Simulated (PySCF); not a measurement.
# C₂H₁₀AlAs: NMR shifts at several levels of theory


Programs: PySCF 2.14.0, with density-fitted response routines of our own. Each step states its level of theory. These are calculated values for one molecule in the gas phase, unless marked as measured. Atoms are numbered from 0 throughout.

## 1. Starting geometry

14 atoms, charge 0, multiplicity 1; geometry from: GFN2-xTB. The atoms were then displaced at random by about 0.01 Å, so the start is not that level's minimum.

Bonds of the start (Å): C0–C1 1.53, C1–Al2 1.99, Al2–As3 2.71, C0–H4 1.10, C0–H5 1.13, C0–H6 1.09, C1–H7 1.10, C1–H8 1.10, Al2–H9 1.56, Al2–H10 1.58, As3–H11 1.47, As3–H12 1.43, As3–H13 1.48.

## 2. Relaxing the molecule at PBE0-D3(BJ)/def2-SVP

Job settings and geometry (Å):

```
{"job": {"xc": "PBE0", "basis": "def2-SVP", "d3": "d3bj", "grid": 1, "shake": 0.01, "kind": "geom"}, "charge": 0, "multiplicity": 1}
C     -1.562290    -0.139520    -0.953130
C     -1.481210    -0.092140     0.576670
Al     0.094630     1.091160     0.882290
As     1.954800    -0.714870     0.085840
H     -2.348700    -0.813840    -1.321280
H     -1.822560     0.885770    -1.339420
H     -0.608440    -0.412810    -1.396820
H     -1.297870    -1.115140     0.929440
H     -2.450610     0.211710     1.010570
H      0.506830     2.083160    -0.249570
H      0.849230     1.360850     2.249390
H      2.566370     0.106860    -0.964460
H      3.070160    -0.506700     0.964000
H      2.522520    -1.959550    -0.481280
```

Command:

```bash
> OMP_NUM_THREADS=1 python probes_run.py task.json out
```

The driver reads the jobs from task.json and runs them one after another.

Standard output:

```text
step   0  E = -2559.59356950  max force = 0.026469
step   1  E = -2559.60349946  max force = 0.008933
step   2  E = -2559.60662228  max force = 0.009659
step   3  E = -2559.61037567  max force = 0.007679
step   4  E = -2559.61119612  max force = 0.004316
step   5  E = -2559.61197968  max force = 0.002337
step   6  E = -2559.61226916  max force = 0.002897
step   7  E = -2559.61245388  max force = 0.001895
step   8  E = -2559.61250617  max force = 0.001566
step   9  E = -2559.61255002  max force = 0.000754
step  10  E = -2559.61256803  max force = 0.000690
step  11  E = -2559.61257805  max force = 0.000416
optimisation converged
```

Wall time 57 s (1 thread of Intel Xeon 6975P-C, shared host); peak memory 0.54 GiB.

The steps of the relaxation:

| step | energy from step 0 (eV) | largest force component (eV/Å) |
| --- | --- | --- |
| 0 | 0.0000 | 1.3611 |
| 1 | -0.2702 | 0.4594 |
| 2 | -0.3552 | 0.4967 |
| 3 | -0.4573 | 0.3949 |
| 4 | -0.4796 | 0.2219 |
| 5 | -0.5010 | 0.1202 |
| 6 | -0.5088 | 0.1490 |
| 7 | -0.5139 | 0.0974 |
| 8 | -0.5153 | 0.0805 |
| 9 | -0.5165 | 0.0388 |
| 10 | -0.5170 | 0.0355 |
| 11 | -0.5172 | 0.0214 |

Distances of close pairs at the start and the end, largest changes first:

| bond | before (Å) | after (Å) | change (Å) |
| --- | --- | --- | --- |
| As3–H12 | 1.435 | 1.511 | +0.076 |
| As3–H11 | 1.467 | 1.511 | +0.044 |
| Al2–H9 | 1.560 | 1.605 | +0.044 |
| Al2–As3 | 2.712 | 2.677 | -0.035 |
| As3–H13 | 1.481 | 1.512 | +0.031 |
| C0–H5 | 1.126 | 1.102 | -0.024 |
| Al2–H10 | 1.585 | 1.603 | +0.018 |
| C0–H6 | 1.087 | 1.105 | +0.018 |

The next job starts from the end point, and lists it.

| at the end point | value |
| --- | --- |
| point group (found at 0.08 Å tolerance) | C1 |
| rotational constants (GHz, main isotopes) | 4.780, 1.509, 1.241 |
| dipole moment (D) | 3.67 |

## 3. NMR shieldings: PBE0/pcSseg-1

Job settings and geometry (Å):

```
{"job": {"kind": "nmr", "xc": "PBE0", "basis": "pcSseg-1", "pop": false}, "charge": 0, "multiplicity": 1}
C     -1.592167    -0.229813    -0.996682
C     -1.360938    -0.002333     0.495899
Al     0.175813     1.166592     0.952203
As     2.102377    -0.447158     0.028606
H     -2.472396    -0.861992    -1.205702
H     -1.740390     0.720662    -1.534842
H     -0.731807    -0.727125    -1.479757
H     -1.257129    -0.968331     1.024294
H     -2.260169     0.461697     0.944797
H      0.509361     2.401800    -0.016128
H      0.706089     1.227307     2.463794
H      2.998789    -0.026080    -1.112923
H      3.196317    -0.929192     0.953023
H      1.719138    -1.801038    -0.524149
```

With the program's defaults for keys left out, this is: GIAO PBE0/pcSseg-1 NMR shielding, non-relativistic, gas phase.

Standard output:

```text
coarse grid: 48768 points
cycle   1  E = -2559.6959575469  dE = -9.755e-01  |g| = 7.970e-01  |ddm| = 3.162e+00
cycle   2  E = -2559.6768743295  dE =  1.908e-02  |g| = 7.172e-01  |ddm| = 9.509e-01
cycle   3  E = -2559.7545003655  dE = -7.763e-02  |g| = 1.253e-01  |ddm| = 6.380e-01
cycle   4  E = -2559.7583588704  dE = -3.859e-03  |g| = 3.460e-02  |ddm| = 1.328e-01
cycle   5  E = -2559.7585743234  dE = -2.155e-04  |g| = 4.989e-03  |ddm| = 2.843e-02
cycle   6  E = -2559.7585789885  dE = -4.665e-06  |g| = 1.071e-03  |ddm| = 6.312e-03
final grid: 101104 points
cycle   7  E = -2559.7585849081  dE = -1.037e-07  |g| = 1.092e-03  |ddm| = 2.906e-03
cycle   8  E = -2559.7585849073  dE =  7.531e-10  |g| = 1.244e-03  |ddm| = 2.494e-03
cycle   9  E = -2559.7585852432  dE = -3.359e-07  |g| = 9.601e-05  |ddm| = 1.164e-03
cycle  10  E = -2559.7585852456  dE = -2.404e-09  |g| = 9.059e-06  |ddm| = 1.073e-04
cycle  11  E = -2559.7585852456  dE = -9.095e-12  |g| = 2.743e-06  |ddm| = 1.094e-05
converged SCF energy = -2559.7585852456

GIAO shielding tensors (ppm)
atom      isotropic    diamagn.    paramagn.     s11        s22        s33       span
  0 C      171.610     245.991     -74.381    163.840    166.264    184.727     20.887
  1 C      183.275     249.532     -66.257    171.857    187.505    190.462     18.605
  2 Al     409.840     794.323    -384.484    381.157    393.733    454.630     73.473
  3 As    1790.690    2879.376   -1088.686   1773.415   1796.020   1802.635     29.220
  4 H       29.821      28.340       1.481     24.627     27.144     37.691     13.064
  5 H       30.125      29.391       0.734     26.167     27.835     36.372     10.205
  6 H       30.703      31.709      -1.007     25.245     31.676     35.187      9.942
  7 H       31.309      31.171       0.138     28.222     28.816     36.889      8.667
  8 H       31.138      29.451       1.687     26.076     29.062     38.276     12.200
  9 H       27.008      28.544      -1.536     23.781     25.728     31.515      7.734
 10 H       26.917      28.323      -1.406     23.243     25.644     31.863      8.620
 11 H       27.755      28.642      -0.887     21.248     21.800     40.218     18.970
 12 H       27.803      28.279      -0.476     21.354     21.636     40.419     19.065
 13 H       27.836      29.729      -1.893     21.280     22.927     39.300     18.020
```

Run time: 11 s. Hardware: 1 thread of Intel Xeon 6975P-C, shared host; peak memory 0.81 GiB.

The references, computed at this level on geometries of the same kind, shield at (ppm): 1H TMS 31.27, 13C TMS 184.4, 27Al AlH4- 489.3, 75As AsH3 1910. Their shielding less the atom's gives the shift. The references are single molecules in the gas phase. Shifts against hydride references such as AlH4− lie on their own scale. Atoms listed in one row are averaged.

| atoms | environment | σ (ppm) | δ (ppm) |
| --- | --- | --- | --- |
| C0 | methyl carbon | 171.6 | 12.8 |
| C1 | sp3 CH2 bonded to Al | 183.3 | 1.1 |
| H9, H10 | hydrogen on an aluminium bonded to C, As | 26.96 | 4.30 |
| H11, H12, H13 | hydrogen on an arsenic bonded to Al | 27.80 | 3.47 |
| H4, H5, H6 | hydrogen on a methyl carbon | 30.22 | 1.05 |
| H7, H8 | hydrogen on an sp3 CH2 bonded to Al | 31.22 | 0.04 |
| Al2 | aluminium bonded to C, As, 2 H | 409.8 | 79.4 |
| As3 | arsenic bonded to Al, 3 H | 1791 | 120 |

## 4. Nuclear shieldings: mPW1PW91/pcSseg-1

Same as in step 3 but for these lines:

```diff
@@ -1,2 +1,2 @@
-{"job": {"kind": "nmr", "xc": "PBE0", "basis": "pcSseg-1", "pop": false}, "charge": 0, "multiplicity": 1}
+{"job": {"kind": "nmr", "xc": "mPW1PW91", "basis": "pcSseg-1", "pop": false}, "charge": 0, "multiplicity": 1}
 C     -1.592167    -0.229813    -0.996682
```

Level: GIAO mPW1PW91/pcSseg-1 NMR shielding, non-relativistic, gas phase.

Standard output:

```text
coarse grid: 48768 points
cycle   1  E = -2560.3603845945  dE = -9.746e-01  |g| = 7.898e-01  |ddm| = 3.160e+00
cycle   2  E = -2560.3415072061  dE =  1.888e-02  |g| = 7.117e-01  |ddm| = 9.488e-01
cycle   3  E = -2560.4190537059  dE = -7.755e-02  |g| = 1.238e-01  |ddm| = 6.346e-01
cycle   4  E = -2560.4228322041  dE = -3.778e-03  |g| = 3.395e-02  |ddm| = 1.309e-01
cycle   5  E = -2560.4230385199  dE = -2.063e-04  |g| = 4.950e-03  |ddm| = 2.785e-02
cycle   6  E = -2560.4230430926  dE = -4.573e-06  |g| = 1.090e-03  |ddm| = 6.329e-03
final grid: 101104 points
cycle   7  E = -2560.4230335192  dE = -1.090e-07  |g| = 1.115e-03  |ddm| = 2.958e-03
cycle   8  E = -2560.4230335194  dE = -2.574e-10  |g| = 1.272e-03  |ddm| = 2.528e-03
cycle   9  E = -2560.4230338605  dE = -3.410e-07  |g| = 9.567e-05  |ddm| = 1.180e-03
cycle  10  E = -2560.4230338629  dE = -2.457e-09  |g| = 8.077e-06  |ddm| = 1.076e-04
cycle  11  E = -2560.4230338629  dE =  7.276e-12  |g| = 2.413e-06  |ddm| = 1.014e-05
converged SCF energy = -2560.4230338629

GIAO shielding tensors (ppm)
atom      isotropic    diamagn.    paramagn.     s11        s22        s33       span
  0 C      170.607     246.022     -75.414    162.957    165.334    183.531     20.573
  1 C      182.437     249.702     -67.265    171.008    186.683    189.620     18.611
  2 Al     409.636     794.371    -384.735    381.442    393.125    454.341     72.900
  3 As    1778.739    2879.616   -1100.877   1761.680   1784.296   1790.242     28.562
  4 H       29.877      28.369       1.508     24.730     27.208     37.693     12.963
  5 H       30.177      29.460       0.717     26.242     27.905     36.384     10.142
  6 H       30.749      31.805      -1.056     25.320     31.720     35.209      9.889
  7 H       31.364      31.270       0.094     28.308     28.884     36.900      8.593
  8 H       31.200      29.499       1.701     26.176     29.129     38.293     12.117
  9 H       27.102      28.643      -1.541     23.896     25.815     31.595      7.699
 10 H       27.015      28.406      -1.390     23.357     25.743     31.946      8.590
 11 H       27.814      28.717      -0.902     21.335     21.888     40.220     18.884
 12 H       27.859      28.342      -0.482     21.433     21.726     40.419     18.986
 13 H       27.890      29.823      -1.933     21.364     23.002     39.304     17.940
```

Wall time 11 s (1 thread of Intel Xeon 6975P-C, shared host); peak memory 0.81 GiB.

Key values: δ C0 12.9, C1 1.1, Al2 78.3, As3 119, H9 4.26, H11 3.46 ppm (means over like atoms).

## 5. NMR shieldings: WP04/pcSseg-1

Same as in step 4 but for these lines:

```diff
@@ -1,2 +1,2 @@
-{"job": {"kind": "nmr", "xc": "mPW1PW91", "basis": "pcSseg-1", "pop": false}, "charge": 0, "multiplicity": 1}
+{"job": {"kind": "nmr", "xc": "WP04", "basis": "pcSseg-1", "pop": false}, "charge": 0, "multiplicity": 1}
 C     -1.592167    -0.229813    -0.996682
```

Method: GIAO WP04/pcSseg-1 NMR shielding, non-relativistic, gas phase.

Standard output:

```text
coarse grid: 48768 points
cycle   1  E = -2577.2140845330  dE = -9.839e-01  |g| = 6.642e-01  |ddm| = 3.186e+00
cycle   2  E = -2577.1187550879  dE =  9.533e-02  |g| = 8.202e-01  |ddm| = 1.330e+00
cycle   3  E = -2577.3097299697  dE = -1.910e-01  |g| = 1.115e-01  |ddm| = 8.980e-01
cycle   4  E = -2577.3131138442  dE = -3.384e-03  |g| = 2.556e-02  |ddm| = 1.354e-01
cycle   5  E = -2577.3132818208  dE = -1.680e-04  |g| = 1.004e-02  |ddm| = 3.145e-02
cycle   6  E = -2577.3133054743  dE = -2.365e-05  |g| = 1.349e-03  |ddm| = 7.818e-03
cycle   7  E = -2577.3133060633  dE = -5.890e-07  |g| = 4.490e-04  |ddm| = 2.331e-03
final grid: 101104 points
cycle   8  E = -2577.3132981566  dE = -8.669e-08  |g| = 4.281e-04  |ddm| = 2.128e-03
cycle   9  E = -2577.3132981568  dE = -2.274e-10  |g| = 4.483e-04  |ddm| = 1.073e-03
cycle  10  E = -2577.3132982237  dE = -6.696e-08  |g| = 4.662e-05  |ddm| = 5.195e-04
cycle  11  E = -2577.3132982243  dE = -5.557e-10  |g| = 5.268e-06  |ddm| = 4.317e-05
converged SCF energy = -2577.3132982243

GIAO shielding tensors (ppm)
atom      isotropic    diamagn.    paramagn.     s11        s22        s33       span
  0 C      157.428     246.827     -89.399    149.742    152.182    170.359     20.617
  1 C      169.134     251.254     -82.120    158.449    172.758    176.195     17.746
  2 Al     413.329     796.262    -382.933    391.368    393.274    455.346     63.978
  3 As    1647.630    2885.460   -1237.829   1644.573   1647.691   1650.626      6.053
  4 H       30.218      28.318       1.900     25.638     27.686     37.328     11.690
  5 H       30.504      30.032       0.471     26.920     28.368     36.224      9.305
  6 H       31.051      33.141      -2.090     26.069     31.890     35.193      9.124
  7 H       31.686      32.255      -0.569     28.972     29.412     36.675      7.703
  8 H       31.546      29.667       1.878     27.030     29.623     37.985     10.955
  9 H       28.213      30.010      -1.797     25.198     26.891     32.549      7.351
 10 H       28.130      29.508      -1.378     24.659     26.835     32.895      8.236
 11 H       28.446      29.668      -1.222     22.332     22.926     40.080     17.748
 12 H       28.491      29.124      -0.633     22.398     22.786     40.289     17.891
 13 H       28.503      31.125      -2.622     22.386     23.905     39.217     16.831
```

Run time: 10 s. Hardware: 1 thread of Intel Xeon 6975P-C, shared host; peak memory 0.81 GiB.

In short: δ C0 15.0, C1 3.3, Al2 70.2, As3 107, H9 3.39, H11 3.08 ppm (means over like atoms).

## 6. NMR shieldings: B97-2/pcSseg-1

Same as in step 5 but for these lines:

```diff
@@ -1,2 +1,2 @@
-{"job": {"kind": "nmr", "xc": "WP04", "basis": "pcSseg-1", "pop": false}, "charge": 0, "multiplicity": 1}
+{"job": {"kind": "nmr", "xc": "B97-2", "basis": "pcSseg-1", "pop": false}, "charge": 0, "multiplicity": 1}
 C     -1.592167    -0.229813    -0.996682
```

Method: GIAO B97-2/pcSseg-1 NMR shielding, non-relativistic, gas phase.

Standard output:

```text
coarse grid: 48768 points
cycle   1  E = -2560.7649652652  dE = -9.821e-01  |g| = 7.185e-01  |ddm| = 3.155e+00
cycle   2  E = -2560.7400645385  dE =  2.490e-02  |g| = 6.631e-01  |ddm| = 9.618e-01
cycle   3  E = -2560.8196509422  dE = -7.959e-02  |g| = 1.313e-01  |ddm| = 6.534e-01
cycle   4  E = -2560.8241263010  dE = -4.475e-03  |g| = 3.225e-02  |ddm| = 1.395e-01
cycle   5  E = -2560.8242954583  dE = -1.692e-04  |g| = 5.170e-03  |ddm| = 2.659e-02
cycle   6  E = -2560.8243003335  dE = -4.875e-06  |g| = 1.107e-03  |ddm| = 6.476e-03
final grid: 101104 points
cycle   7  E = -2560.8242662498  dE = -9.092e-08  |g| = 1.196e-03  |ddm| = 3.137e-03
cycle   8  E = -2560.8242662086  dE =  4.119e-08  |g| = 1.402e-03  |ddm| = 2.740e-03
cycle   9  E = -2560.8242666548  dE = -4.461e-07  |g| = 9.922e-05  |ddm| = 1.308e-03
cycle  10  E = -2560.8242666575  dE = -2.710e-09  |g| = 9.966e-06  |ddm| = 1.162e-04
cycle  11  E = -2560.8242666575  dE = -1.546e-11  |g| = 3.462e-06  |ddm| = 1.278e-05
converged SCF energy = -2560.8242666575

GIAO shielding tensors (ppm)
atom      isotropic    diamagn.    paramagn.     s11        s22        s33       span
  0 C      170.222     245.863     -75.641    162.475    164.857    183.333     20.858
  1 C      182.194     249.625     -67.431    170.694    186.666    189.223     18.528
  2 Al     418.950     794.434    -375.484    392.168    401.556    463.126     70.958
  3 As    1765.356    2880.488   -1115.133   1750.605   1770.047   1775.415     24.809
  4 H       29.915      28.377       1.538     24.834     27.274     37.637     12.803
  5 H       30.229      29.523       0.706     26.352     27.976     36.359     10.008
  6 H       30.793      31.939      -1.146     25.434     31.755     35.188      9.754
  7 H       31.429      31.370       0.059     28.431     28.970     36.887      8.456
  8 H       31.263      29.533       1.730     26.316     29.225     38.248     11.932
  9 H       27.263      28.847      -1.583     24.078     25.984     31.728      7.650
 10 H       27.174      28.584      -1.410     23.540     25.905     32.077      8.537
 11 H       27.888      28.841      -0.953     21.476     22.030     40.159     18.683
 12 H       27.938      28.453      -0.515     21.572     21.878     40.364     18.792
 13 H       27.967      29.978      -2.011     21.516     23.128     39.258     17.742
```

Wall time 10 s (1 thread of Intel Xeon 6975P-C, shared host); peak memory 0.81 GiB.

Key values: δ C0 13.5, C1 1.5, Al2 76.8, As3 118, H9 4.16, H11 3.44 ppm (means over like atoms).

## 7. Nuclear shieldings: BHandHLYP/pcSseg-1

Same as in step 6 but for these lines:

```diff
@@ -1,2 +1,2 @@
-{"job": {"kind": "nmr", "xc": "B97-2", "basis": "pcSseg-1", "pop": false}, "charge": 0, "multiplicity": 1}
+{"job": {"kind": "nmr", "xc": "BHandHLYP", "basis": "pcSseg-1", "pop": false}, "charge": 0, "multiplicity": 1}
 C     -1.592167    -0.229813    -0.996682
```

With the program's defaults for keys left out, this is: GIAO BHandHLYP/pcSseg-1 NMR shielding, non-relativistic, gas phase.

Standard output:

```text
coarse grid: 48768 points
cycle   1  E = -2560.1245818252  dE = -9.744e-01  |g| = 6.541e-01  |ddm| = 3.098e+00
cycle   2  E = -2560.1439273111  dE = -1.935e-02  |g| = 4.580e-01  |ddm| = 6.474e-01
cycle   3  E = -2560.1690514844  dE = -2.512e-02  |g| = 6.675e-02  |ddm| = 3.539e-01
cycle   4  E = -2560.1698793102  dE = -8.278e-04  |g| = 1.339e-02  |ddm| = 5.835e-02
cycle   5  E = -2560.1699237288  dE = -4.442e-05  |g| = 4.524e-03  |ddm| = 1.488e-02
cycle   6  E = -2560.1699276197  dE = -3.891e-06  |g| = 6.291e-04  |ddm| = 4.369e-03
final grid: 101104 points
cycle   7  E = -2560.1699273862  dE = -1.003e-07  |g| = 4.035e-04  |ddm| = 1.427e-03
cycle   8  E = -2560.1699274062  dE = -1.997e-08  |g| = 3.431e-04  |ddm| = 7.596e-04
cycle   9  E = -2560.1699274299  dE = -2.368e-08  |g| = 3.332e-05  |ddm| = 3.150e-04
cycle  10  E = -2560.1699274301  dE = -2.447e-10  |g| = 4.717e-06  |ddm| = 3.583e-05
converged SCF energy = -2560.1699274301

GIAO shielding tensors (ppm)
atom      isotropic    diamagn.    paramagn.     s11        s22        s33       span
  0 C      171.449     244.758     -73.309    164.327    166.232    183.788     19.462
  1 C      183.206     248.936     -65.730    171.833    187.882    189.903     18.070
  2 Al     418.729     792.821    -374.092    394.438    396.023    465.725     71.287
  3 As    1798.294    2878.944   -1080.650   1789.120   1800.915   1804.847     15.727
  4 H       29.995      28.397       1.597     24.822     27.348     37.814     12.992
  5 H       30.330      29.465       0.865     26.357     28.008     36.625     10.268
  6 H       30.927      31.847      -0.920     25.481     31.801     35.499     10.018
  7 H       31.621      31.383       0.238     28.601     29.031     37.231      8.629
  8 H       31.407      29.581       1.826     26.371     29.299     38.552     12.182
  9 H       27.430      28.723      -1.293     24.245     26.084     31.961      7.716
 10 H       27.358      28.501      -1.143     23.721     26.027     32.327      8.606
 11 H       27.993      28.945      -0.952     21.507     22.078     40.396     18.889
 12 H       28.036      28.583      -0.546     21.596     21.892     40.621     19.025
 13 H       28.053      30.035      -1.982     21.497     23.177     39.484     17.987
```

It took 10 s on 1 thread of Intel Xeon 6975P-C, shared host; peak memory 0.81 GiB.

This run: δ C0 12.5, C1 0.8, Al2 75.5, As3 113, H9 4.05, H11 3.42 ppm (means over like atoms).

## 8. NMR shieldings: CAM-B3LYP/pcSseg-1

Same as in step 7 but for these lines:

```diff
@@ -1,2 +1,2 @@
-{"job": {"kind": "nmr", "xc": "BHandHLYP", "basis": "pcSseg-1", "pop": false}, "charge": 0, "multiplicity": 1}
+{"job": {"kind": "nmr", "xc": "CAM-B3LYP", "basis": "pcSseg-1", "pop": false}, "charge": 0, "multiplicity": 1}
 C     -1.592167    -0.229813    -0.996682
```

Level: GIAO CAM-B3LYP/pcSseg-1 NMR shielding, non-relativistic, gas phase.

Standard output:

```text
coarse grid: 48768 points
cycle   1  E = -2560.2781295209  dE = -9.583e-01  |g| = 7.937e-01  |ddm| = 3.102e+00
cycle   2  E = -2560.2924326688  dE = -1.430e-02  |g| = 6.177e-01  |ddm| = 7.242e-01
cycle   3  E = -2560.3318734807  dE = -3.944e-02  |g| = 7.655e-02  |ddm| = 4.238e-01
cycle   4  E = -2560.3328132034  dE = -9.397e-04  |g| = 1.258e-02  |ddm| = 6.058e-02
cycle   5  E = -2560.3328535999  dE = -4.040e-05  |g| = 5.026e-03  |ddm| = 1.527e-02
cycle   6  E = -2560.3328590078  dE = -5.408e-06  |g| = 8.574e-04  |ddm| = 5.514e-03
final grid: 101104 points
cycle   7  E = -2560.3328547688  dE = -1.450e-07  |g| = 6.444e-04  |ddm| = 1.729e-03
cycle   8  E = -2560.3328547913  dE = -2.249e-08  |g| = 6.306e-04  |ddm| = 1.077e-03
cycle   9  E = -2560.3328548599  dE = -6.868e-08  |g| = 4.403e-05  |ddm| = 4.759e-04
cycle  10  E = -2560.3328548605  dE = -5.703e-10  |g| = 6.859e-06  |ddm| = 5.320e-05
converged SCF energy = -2560.3328548605

GIAO shielding tensors (ppm)
atom      isotropic    diamagn.    paramagn.     s11        s22        s33       span
  0 C      170.426     244.681     -74.254    163.065    165.036    183.178     20.114
  1 C      181.561     248.585     -67.024    169.986    185.861    188.836     18.850
  2 Al     402.140     793.869    -391.729    373.505    385.174    447.741     74.236
  3 As    1768.713    2878.588   -1109.874   1754.437   1773.171   1778.533     24.096
  4 H       29.895      28.290       1.605     24.768     27.311     37.606     12.837
  5 H       30.204      29.371       0.833     26.301     27.912     36.397     10.096
  6 H       30.785      31.813      -1.028     25.400     31.723     35.231      9.831
  7 H       31.447      31.251       0.196     28.494     28.948     36.900      8.406
  8 H       31.257      29.397       1.861     26.254     29.267     38.250     11.996
  9 H       27.169      28.646      -1.478     23.957     25.889     31.661      7.704
 10 H       27.088      28.402      -1.314     23.443     25.815     32.007      8.564
 11 H       27.892      28.733      -0.841     21.426     21.997     40.252     18.826
 12 H       27.940      28.345      -0.405     21.522     21.823     40.475     18.953
 13 H       27.954      29.868      -1.914     21.426     23.099     39.338     17.912
```

Wall time 14 s (1 thread of Intel Xeon 6975P-C, shared host); peak memory 0.84 GiB.

Key values: δ C0 12.0, C1 0.9, Al2 83.7, As3 115, H9 4.20, H11 3.40 ppm (means over like atoms).

[end of part 1 of 2]
